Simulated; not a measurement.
**AlN: response to strain**

AlN is deformed so: x and y strained by -3 %, z held. What stress and forces result, by LAPW, PAW and all-electron datasets made for the crystal?

Method: DFT PBE, scalar-relativistic.

1 further run of the same task is left out (set aside as unsound or not needed).

### 1 Starting point

Symmetry: Fm-3m, No. 225, cubic system. Conventional cell: a = 4.071 Å, b = 4.071 Å, c = 4.071 Å, α = 90.00°, β = 90.00°, γ = 90.00°. Al (site symmetry m-3m) has 6 N at 2.04 Å as nearest neighbours. N (site symmetry m-3m) has 6 Al at 2.04 Å as nearest neighbours.

Coordinates:

```
CELL_PARAMETERS angstrom
0.00000 2.03525 2.03525
2.03525 0.00000 2.03525
2.03525 2.03525 0.00000
ATOMIC_POSITIONS crystal
Al 0.00000 0.00000 0.00000
N 0.50000 0.50000 0.50000
```

Atoms are numbered in the order of the input: Al1, N2.

### 2 The deformed structure

Space group Fm-3m before, I4/mmm after.

### 3 Full-potential LAPW

Input file input.yaml:

```yaml
crystal:
  lattice:
    - [0.0, 1.9741967065, 2.0352543366]
    - [1.9741967065, 0.0, 2.0352543366]
    - [1.9741967065, 1.9741967065, 0.0]
  atoms:
    - { symbol: Al, position: [0.0, 0.0, 0.0] }
    - { symbol: "N", position: [0.5, 0.5, 0.5] }
kpoints:
  mp_grid: { grid: [14, 14, 14] }
scf:
  occupations: { method: fermi_dirac, width: 0.03 }
hamiltonian:
  xc: pbe
  pseudopotentials: { kind: all_electron, lapw: { basis_error: 0.00025 } }
output:
  forces: true
  stress: true
  eigenvalues: true
```

On the command line:

```sh
dft run input.yaml --threads 1 --pin off --max-ram 2048MiB --backend cpu --events-out ev --progress --plain --runs-dir out
```

Standard output, shortened:

```text
LAPW: plane waves up to 10.304 Å⁻¹, error target 2.5e-4 eV per atom; small_component_spin mean_spin; N in spheres of 0.951 Å, 7 of its electrons in bands, Dirac shells []; Al in spheres of 1.023 Å, 11 of its electrons in bands, Dirac shells []
[...]
Pseudopotentials: kind: all_electron
Pseudopotential: Al, LAPW, valence charge 11, Koelling and Harmon's equation, gaussian nucleus
Pseudopotential: N, LAPW, valence charge 7, Koelling and Harmon's equation, gaussian nucleus
Functional definition: PBE
[...]
Crystal: 2 atoms, lattice volume = 15.865 Å³
Basis set: ecut = 404.4989167886627 eV, 299 PW (Γ), exchange–correlation at level 2
Bands: 13, of which v1, the nominal top of the filled ones, is band 9 counted from 1 (8 counted from 0)
Symmetry: 16 space group operations
Space group: I4/mmm (ITA 139), of the structure as read, at distance tolerance 2.5e-5 Å
k-points: 244 of 2744
[...]
SCF iter   1: F=—  HF=-8101.815606 eV  |F-HF|=—  |Δ(HF+E_count)|=         —  Δρ=1.47e-1  dr2=3.42e0  ethr=1.90e-2  ⟨swp⟩=2.0  Hψ=22552  notcnv=0
[...]
the basis was enlarged: its passes take 467.9 KiB over the memory plan, 1 of 1 planned eigensolver slots
[...]
SCF iter   7: F=-8100.008143 eV  HF=-8100.008143 eV  |F-HF|=1.97e-10  |Δ(HF+E_count)|=   2.48e-8  Δρ=1.69e-6  dr2=3.22e-10  ethr=3.28e-10  ⟨swp⟩=3.0  Hψ=9223  notcnv=0
[...]
SCF converged after 7 iterations
Free energy (F): -8100.008143 eV
[...]
E sigma→0 (E₀):  -8100.008143 eV
Fermi energy:    16.351369 eV
[...]
--- Forces (eV/Å), atoms counted from 1 ---
  atom   1  Al     0.00000000     0.00000000    -0.00000000
  atom   2  N      0.00000000     0.00000000    -0.00000000
[...]
--- Stress (GPa, compression-positive) ---
       21.382822       0.000000       0.000000
        0.000000      21.382822       0.000000
        0.000000       0.000000      10.654919
  P = ⅓ Tr σ = 17.8069 GPa (178.069 kbar)
--- Band table (eV; the first three rows and the last of 244) ---
  k-point 0: bands = ["-360.5139", "-88.0006", "-49.4687", "-49.4480", "-49.4480", "-4.0980", "13.7568", "13.7568", "13.9617", "20.0909", "25.8503", "26.2707", "26.2707"]
[...]
```

Wall time 31 s (1 thread, shared host).

This run gives: pressure 17.81 GPa; gap on the k mesh 4.80 eV.

### 4 PAW on the default files

input.yaml, as its differences from that of step 3:

```diff
@@ -14,3 +14,3 @@
   xc: pbe
-  pseudopotentials: { kind: all_electron, lapw: { basis_error: 0.00025 } }
+  pseudopotentials: { kind: paw }
 output:
@@ -19 +19,2 @@
   eigenvalues: true
+  efg: { contact_densities: true }
```

On the command line:

```sh
dft run input.yaml --threads 1 --pin off --max-ram 2048MiB --backend cpu --events-out ev --progress --plain --runs-dir out
```

Standard output, shortened:

```text
[...]
Pseudopotentials: kind: paw
Pseudopotential: Al, paw, valence charge 3, recommended cutoff 420 eV (normal)
Pseudopotential: N, paw, valence charge 5, recommended cutoff 420 eV (normal)
[... 1 set-up line as earlier in the session ...]
[...]
Crystal: 2 atoms, lattice volume = 15.865 Å³
Basis set: ecut = 420 eV, 315 PW (Γ), exchange–correlation on 40×40×40 points (8 copies of the dense FFT grid, shifted against one another)
Bands: 8, of which v1, the nominal top of the filled ones, is band 4 counted from 1 (3 counted from 0)
[... 2 set-up lines as earlier in the session ...]
k-points: 244 of 2744
[...]
SCF iter   1: F=—  HF=-923.854471 eV  |F-HF|=—  |Δ(HF+E_count)|=         —  Δρ=1.75e-3  dr2=2.58e-4  ethr=1.77e-3  ⟨swp⟩=4.7  Hψ=13549  notcnv=0
[...]
E sigma→0 (E₀):  -923.854564 eV
Fermi energy:    14.348613 eV
[...]
--- Forces (eV/Å), atoms counted from 1 ---
  atom   1  Al    -0.00000000     0.00000000     0.00000000
  atom   2  N      0.00000000     0.00000000     0.00000000
[...]
--- Stress (GPa, compression-positive) ---
       21.401280       0.000000       0.000000
        0.000000      21.401280       0.000000
        0.000000       0.000000      10.682737
  P = ⅓ Tr σ = 17.8284 GPa (178.284 kbar)
--- PAW observables at the nuclei: V_zz in 10²¹ V/m², potentials from the cell's mean, atoms counted from 1 ---
  atom   1  Al V_zz =    +1.119547   η = 0.0000   by run symmetry: allowed
            electrostatic potential = -1234.917721 V   contact ρ = 10078.948011 e/Å³
  atom   2  N  V_zz =    +0.357350   η = 0.0000   by run symmetry: allowed
            electrostatic potential = -521.152121 V   contact ρ = 1412.299299 e/Å³
--- Band table (eV; the first three rows and the last of 244) ---
  k-point 0: bands = ["-6.0924", "11.7500", "11.7500", "11.9538", "18.0638", "23.7911", "24.2118", "24.2118"]
[...]
```

It took 3.5 s on 1 thread, shared host.

This run gives: pressure 17.83 GPa; gap on the k mesh 4.81 eV; Vzz Al1 1.12 (η = 0.00), N2 0.36 (η = 0.00) (10²¹ V/m²).

### 5 All-electron PAW on datasets made for the crystal

input.yaml, as its differences from that of step 4:

```diff
@@ -14,3 +14,3 @@
   xc: pbe
-  pseudopotentials: { kind: paw }
+  pseudopotentials: { kind: all_electron, datasets: crystal }
 output:
```

On the command line:

```sh
dft run input.yaml --threads 1 --pin off --max-ram 2048MiB --backend cpu --events-out ev --progress --plain --runs-dir out
```

Standard output, shortened:

```text
[...]
[... 1 set-up line as earlier in the session ...]
Pseudopotential: Al, paw, valence charge 11, recommended cutoff 380 eV (normal), Koelling and Harmon's equation, gaussian nucleus
Pseudopotential: N, paw, valence charge 5, recommended cutoff 380 eV (normal), Koelling and Harmon's equation, gaussian nucleus
[... 1 set-up line as earlier in the session ...]
[...]
Crystal: 2 atoms, lattice volume = 15.865 Å³
Basis set: ecut = 380 eV, 267 PW (Γ), exchange–correlation on 40×40×36 points (8 copies of the dense FFT grid, shifted against one another)
Bands: 8, of which v1, the nominal top of the filled ones, is band 4 counted from 1 (3 counted from 0)
[... 2 set-up lines as earlier in the session ...]
k-points: 244 of 2744
[...]
--- Forces (eV/Å), atoms counted from 1 ---
  atom   1  Al     0.00000000     0.00000000     0.00000000
  atom   2  N      0.00000000     0.00000000     0.00000000
[...]
--- Stress (GPa, compression-positive) ---
       21.388589       0.000000       0.000000
        0.000000      21.388589       0.000000
        0.000000       0.000000      10.662537
  P = ⅓ Tr σ = 17.8132 GPa (178.132 kbar)
  It holds what live shells' own plane waves past their cutoff add
--- PAW observables at the nuclei: V_zz in 10²¹ V/m², potentials from the cell's mean, atoms counted from 1 ---
  atom   1  Al V_zz =    +1.157797   η = 0.0000   by run symmetry: allowed
            electrostatic potential = -1234.816767 V   contact ρ = 10085.009764 e/Å³
  atom   2  N  V_zz =    +0.364135   η = 0.0000   by run symmetry: allowed
            electrostatic potential = -521.178677 V   contact ρ = 1412.546320 e/Å³
--- Band table (eV; the first three rows and the last of 244) ---
  k-point 0: bands = ["-4.0979", "13.7569", "13.7569", "13.9619", "20.0910", "25.8504"]
[...]
```

It took 12 s on 1 thread, shared host.

Read from it: pressure 17.81 GPa; gap on the k mesh 4.80 eV; Vzz Al1 1.16 (η = 0.00), N2 0.36 (η = 0.00) (10²¹ V/m²).

### 6 Stress and forces compared

Stress (GPa, compression positive):

| method | xx | yy | zz | yz | xz | xy |
| --- | --- | --- | --- | --- | --- | --- |
| LAPW | 21.38 | 21.38 | 10.65 | 0.00 | 0.00 | 0.00 |
| PAW | 21.40 | 21.40 | 10.68 | 0.00 | 0.00 | 0.00 |
| crystal datasets | 21.39 | 21.39 | 10.66 | 0.00 | 0.00 | 0.00 |

```
          method  pressure (GPa)  gap on the k mesh (eV)  Vzz Al1 (10²¹ V/m²)  Vzz N2 (10²¹ V/m²)  SCF cycles, all passes   time
            LAPW           17.81                    4.80                    –                   –                       7   31 s
             PAW           17.83                    4.81                 1.12                0.36                       6  3.5 s
crystal datasets           17.81                    4.80                 1.16                0.36                       7   12 s
```

### 7 Results

| quantity | value |
| --- | --- |
| pressure | LAPW 17.81, PAW 17.83, crystal datasets 17.81 GPa |
| largest shear or deviatoric stress (LAPW) | 7.15 GPa |

What this shows: The largest part of the stress beyond the pressure is 7.15 GPa in size, in the zz component; the atoms are carried along and not relaxed. No run of the undeformed cell stands beside it, so the pressure holds what the given cell had before the change. PAW: stress within 0.03 GPa of LAPW. Crystal datasets: stress within 0.01 GPa of LAPW.
